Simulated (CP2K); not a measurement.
# A workflow on CH3BrF2Si (SMILES FC(F)[SiH2]Br), part 2 of 2

CP2K 2026.2. Earlier steps stand in the parts before.

## 4. The triplet: a structure relaxation at PM3 (run 3)

File molecule.inp:

```
&FORCE_EVAL
   METHOD QUICKSTEP
   &DFT
      MULTIPLICITY 3
      UKS T
      &QS
         METHOD PM3
         EPS_DEFAULT 1.0E-10
         &SE
            &COULOMB
               CUTOFF [angstrom] 50
               RC_RANGE [angstrom] 0
            &END COULOMB
            &EXCHANGE
               CUTOFF [angstrom] 50
               RC_RANGE [angstrom] 0
            &END EXCHANGE
         &END SE
      &END QS
      &POISSON
         PERIODIC NONE
         POISSON_SOLVER ANALYTIC
      &END POISSON
      &SCF
         SCF_GUESS ATOMIC
         EPS_SCF 1.0E-06
         MAX_SCF 100
         &DIAGONALIZATION
            ALGORITHM STANDARD
         &END DIAGONALIZATION
         &MIXING
            METHOD DIRECT_P_MIXING
            ALPHA 0.4
         &END MIXING
      &END SCF
      # extra output
      &PRINT
         &MOMENTS
            PERIODIC F
            REFERENCE COM
            MAX_MOMENT 1
         &END MOMENTS
         &MULLIKEN OFF
         &END MULLIKEN
         &HIRSHFELD OFF
         &END HIRSHFELD
      &END PRINT
   &END DFT
   &SUBSYS
      &CELL
         ABC 19.7 18.9 19.8
         PERIODIC NONE
      &END CELL
      &COORD
         F      9.788141     8.032433    11.705568
         C     10.189575     8.919864    10.764946
         F     11.436803     8.489349    10.461447
         Si     8.990694     9.065793     9.230909
         Br     8.488833    10.891649     9.236373
         H     10.276773     9.912905    11.245064
         H      7.771210     8.227208     9.411215
         H      9.698368     8.761206     7.954528
      &END COORD
      &TOPOLOGY
         &CENTER_COORDINATES
         &END CENTER_COORDINATES
      &END TOPOLOGY
   &END SUBSYS
&END FORCE_EVAL
&MOTION
   &GEO_OPT
      OPTIMIZER BFGS
      MAX_ITER 100
      MAX_FORCE 4.5E-04
      RMS_FORCE 3.0E-04
   &END GEO_OPT
   &PRINT
      &TRAJECTORY
         &EACH
            GEO_OPT 1
         &END EACH
      &END TRAJECTORY
      &FORCES ON
         &EACH
            GEO_OPT 1
         &END EACH
      &END FORCES
      &RESTART OFF
      &END RESTART
      &RESTART_HISTORY OFF
      &END RESTART_HISTORY
   &END PRINT
&END MOTION
&GLOBAL
   PROJECT molecule
   RUN_TYPE GEO_OPT
   PRINT_LEVEL LOW
&END GLOBAL
```

Run with:

```
OMP_NUM_THREADS=1 cp2k.psmp -i molecule.inp -o molecule.out
```

Output:

```text
CP2K| version string:                                       CP2K version 2026.2
[...]
 GLOBAL| Method name                                                        CP2K
[...]
 GLOBAL| Run type                                                        GEO_OPT
[...]
                             - Atoms:                                          8
[...]
                             - Spherical basis functions:                     23
[...]
 Number of electrons:                                                         17
[...]
     1 P_Mix/Diag. 0.40E+00    0.0     0.37100903       -49.8489997402 -4.98E+01
[...]
  *** SCF run converged in    26 steps ***
[...]
 ENERGY| Total FORCE_EVAL ( QS ) energy [hartree]            -53.997517509833258
[...]
 OPT| Step number                                                              0
[...]
 OPT| Total energy [hartree]                                      -53.9975175098
[...]
 OPT| Step number                                                             36
[...]
 OPT| Total energy [hartree]                                      -54.0487273555
[...]
 OPT| Step number                                                             37
[...]
 OPT| Total energy [hartree]                                      -54.0487280456
[...]
 ***                    GEOMETRY OPTIMIZATION COMPLETED                      ***
[...]
    10 DIIS/Diag.  0.22E-06    0.0     0.00000056       -54.0487280456 -1.33E-11
  *** SCF run converged in    10 steps ***
  Core-core repulsion energy [eV]:                           1955.88223199089703
  Core Hamiltonian energy [eV]:                             -2485.02389908206032
  Two-electron integral energy [eV]:                        -1883.19803743030684
  Electronic energy [eV]:                                   -3426.62291779721363
  Total energy [eV]:                                        -1470.74068580631661
  Atomic reference energy [eV]:                              1467.49897599651695
  Heat of formation [kcal/mol]:                               -74.75561004889798
[...]
 SE_DIPOLE| Moment [Debye]          0.61015450       0.99600170       1.17306263
 SE_DIPOLE| Derivative [a.u.]       0.00000000       0.00000000       0.00000000
 ENERGY| Total FORCE_EVAL ( QS ) energy [hartree]            -54.048728045558668
[...]
```

It took 4.5 s on 1 thread of Intel Xeon Platinum 8259CL at 2.50GHz (Skylake/Cascade Lake), shared host; peak memory 0.19 GiB.

The path in brief:

```
step  energy from the first frame kept (eV)  largest force (eV/Å)
   1                                 0.0000                2.5171
   3                                -0.4434                1.1718
   5                                -0.6043                0.3228
   7                                -0.7002                0.5896
   9                                -0.7458                0.2010
  11                                -0.7641                0.4425
  13                                -0.7839                0.2211
  15                                -0.7911                0.0997
  17                                -0.7920                0.0303
  19                                -0.7926                0.0619
  21                                -0.7983                0.1206
  23                                -0.4457                3.1590
  25                                -0.8603                0.2094
  27                                -0.8712                0.1508
  29                                -0.8942                0.3546
  31                                -0.9057                0.0861
  33                                -0.9101                0.1033
  35                                -0.9109                0.0451
  37                                -0.9110                0.0129
  38                                -0.9110                0.0129
```

After the run. Bond lengths: F1–C2 1.318 Å, C2–F3 1.318 Å, Si4–Br5 1.877 Å, C2–H6 1.148 Å, Si4–H7 1.485 Å, Si4–H8 1.485 Å. Angles: F1–C2–F3 109.3°, F1–C2–H6 123.1°, F3–C2–H6 123.1°, Br5–Si4–H7 110.5°, Br5–Si4–H8 110.5°, H7–Si4–H8 112.7°. A long bond or contact: C2–Si4 2.796 Å.

## 5. Energy and forces at PM3 (run 4)

File qs.inp:

```
&global
  project_name qs
  run_type ENERGY_FORCE
  print_level MEDIUM
&end global
&force_eval
  method Quickstep
  &dft
    charge 0
    multiplicity 1
    &qs
      method PM3
      eps_default 1.0E-10
      &se
        &coulomb
          cutoff [angstrom] 50
          rc_range [angstrom] 0
        &end coulomb
        &exchange
          cutoff [angstrom] 50
          rc_range [angstrom] 0
        &end exchange
      &end se
    &end qs
    &poisson
      periodic NONE
      poisson_solver ANALYTIC
    &end poisson
    &scf
      scf_guess ATOMIC
      eps_scf 1.0E-06
      max_scf 80
      added_mos 8
      &diagonalization
        algorithm STANDARD
      &end diagonalization
      &mixing
        method DIRECT_P_MIXING
        alpha 0.4
      &end mixing
    &end scf
    ! extra output
    &print
      &moments
        periodic F
        reference COM
        max_moment 1
      &end moments
      &mo ON
        energies T
        occupation_numbers T
        ndigits 6
        &each
          qs_scf 0
        &end each
        add_last NUMERIC
      &end mo
      &hirshfeld OFF
      &end hirshfeld
    &end print
  &end dft
  ! atoms, cell and kinds
  &subsys
    &cell
      abc [angstrom] 20.3 19.3 20.4
      periodic NONE
    &end cell
    &coord
      F     10.416145     7.910274    12.269837
      C     10.778132     8.416053    11.108312
      F     12.090994     8.374534    11.005064
      Si     9.033491     9.411847     9.163514
      Br     8.614351    11.237455     9.278138
      H     10.124897     9.147303    10.511703
      H      7.812096     8.586541     9.343816
      H      9.738244     9.120083     7.889292
    &end coord
    &topology
      &center_coordinates
      &end center_coordinates
    &end topology
  &end subsys
  &print
    &forces ON
    &end forces
  &end print
&end force_eval
```

Run with:

```
OMP_NUM_THREADS=1 cp2k.psmp -i qs.inp -o qs.out
```

Output:

```text
CP2K| version string:                                       CP2K version 2026.2
[...]
 GLOBAL| Method name                                                        CP2K
[...]
 GLOBAL| Run type                                                   ENERGY_FORCE
[...]
 *** WARNING in qs_environment.F:2210 :: More added MOs requested than     ***
 *** available. The full set of unoccupied MOs will be used. Use           ***
 *** 'ADDED_MOS -1' to always use all available MOs and to get rid of this ***
[...]
                             - Atoms:                                          8
[...]
                             - Spherical basis functions:                     23
[...]
 Number of electrons:                                                         32
[...]
     1 P_Mix/Diag. 0.40E+00    0.0     0.76729746       -49.8432837354 -4.98E+01
[...]
    23 DIIS/Diag.  0.11E-06    0.0     0.00000070       -53.9946356114 -8.38E-12
  *** SCF run converged in    23 steps ***
  Core-core repulsion energy [eV]:                           1955.88216935197624
  Core Hamiltonian energy [eV]:                             -2484.63978091474883
  Two-electron integral energy [eV]:                        -1881.02228850940060
  Electronic energy [eV]:                                   -3425.15092516944878
  Total energy [eV]:                                        -1469.26875581747277
  Atomic reference energy [eV]:                              1467.49897599651695
  Heat of formation [kcal/mol]:                               -40.81209544661662
[...]
 SE_DIPOLE| Moment [Debye]         -1.42067565       1.84525669      -1.20453526
 SE_DIPOLE| Derivative [a.u.]       0.00000000       0.00000000       0.00000000
 ENERGY| Total FORCE_EVAL ( QS ) energy [hartree]            -53.994635611429025
 FORCES| Atomic forces [hartree/bohr]
 FORCES|   Atom     x               y               z               |f|
 FORCES|      1  1.33012503E-02  1.78992009E-02 -8.34994851E-03   2.38123139E-02
 FORCES|      2  3.13674099E-02 -6.33988087E-02  1.82637457E-02   7.30540057E-02
 FORCES|      3 -1.65327460E-02  9.62990261E-03  1.41781148E-02   2.38135603E-02
 FORCES|      4  1.04096534E-02  7.52665547E-03  1.65481304E-02   2.09487958E-02
 FORCES|      5 -3.55775262E-03  3.57146249E-03 -3.40133089E-03   6.08128275E-03
 FORCES|      6 -3.14910261E-02  2.52216564E-02 -3.24428748E-02   5.17721625E-02
 FORCES|      7 -1.45482898E-03 -1.43779319E-04 -2.61959205E-03   2.99991040E-03
 FORCES|      8 -2.04195996E-03 -3.06289851E-04 -2.17624454E-03   2.99990904E-03
 FORCES| Sum     3.60822483E-16 -6.93889390E-17 -2.22044605E-16
 FORCES| Total atomic force                                       4.29315147E-16
[...]
```

It took 1.6 s on 1 thread of Intel Xeon Platinum 8259CL at 2.50GHz (Skylake/Cascade Lake), shared host; peak memory 0.19 GiB.

## 6. Outcome

What follows sums up all 2 parts.

| quantity | value |
| --- | --- |
| run 1, PM3: total energy at the end | -54.11961 Eh |
| run 1, PM3: dipole moment | 1.31 D |
| run 1, PM3: heat of formation | -119.2 kcal/mol |
| triplet, run 2: total energy | -53.99752 Eh |
| triplet, run 2: dipole moment | 1.09 D |
| triplet, run 2: HOMO energy (highest over α and β) | -7.83 eV |
| triplet, run 2: heat of formation at this unrelaxed shape | -42.6 kcal/mol |
| triplet, run 2: largest force on an atom | 5.799 eV/Å |
| triplet, run 3: total energy at the end | -54.04873 Eh |
| triplet, run 3: dipole moment | 1.66 D |
| triplet, run 3: heat of formation | -74.8 kcal/mol |
| run 4, PM3: total energy | -53.99464 Eh |
| run 4, PM3: dipole moment | 2.62 D |
| run 4, PM3: HOMO energy | -8.03 eV |
| run 4, PM3: LUMO energy | -2.64 eV |
| run 4, PM3: HOMO–LUMO gap | 5.39 eV |
| run 4, PM3: heat of formation at this unrelaxed shape | -40.8 kcal/mol |
| run 4, PM3: largest force on an atom | 3.757 eV/Å |
| adiabatic energy of the triplet above the singlet (no zero-point term) | 1.929 eV |

In words: The adiabatic energy of the triplet above the singlet (no zero-point term) is 1.93 eV (186 kJ/mol). The largest force (run 4, PM3) is 3.76 eV/Å: the shape isn't a stationary point for this species at this level. The second species lost a bond as it relaxed, so this leads to another structure. The optimisation (run 1, PM3) took 35 steps. The optimisation (triplet, run 3) took 37 steps.
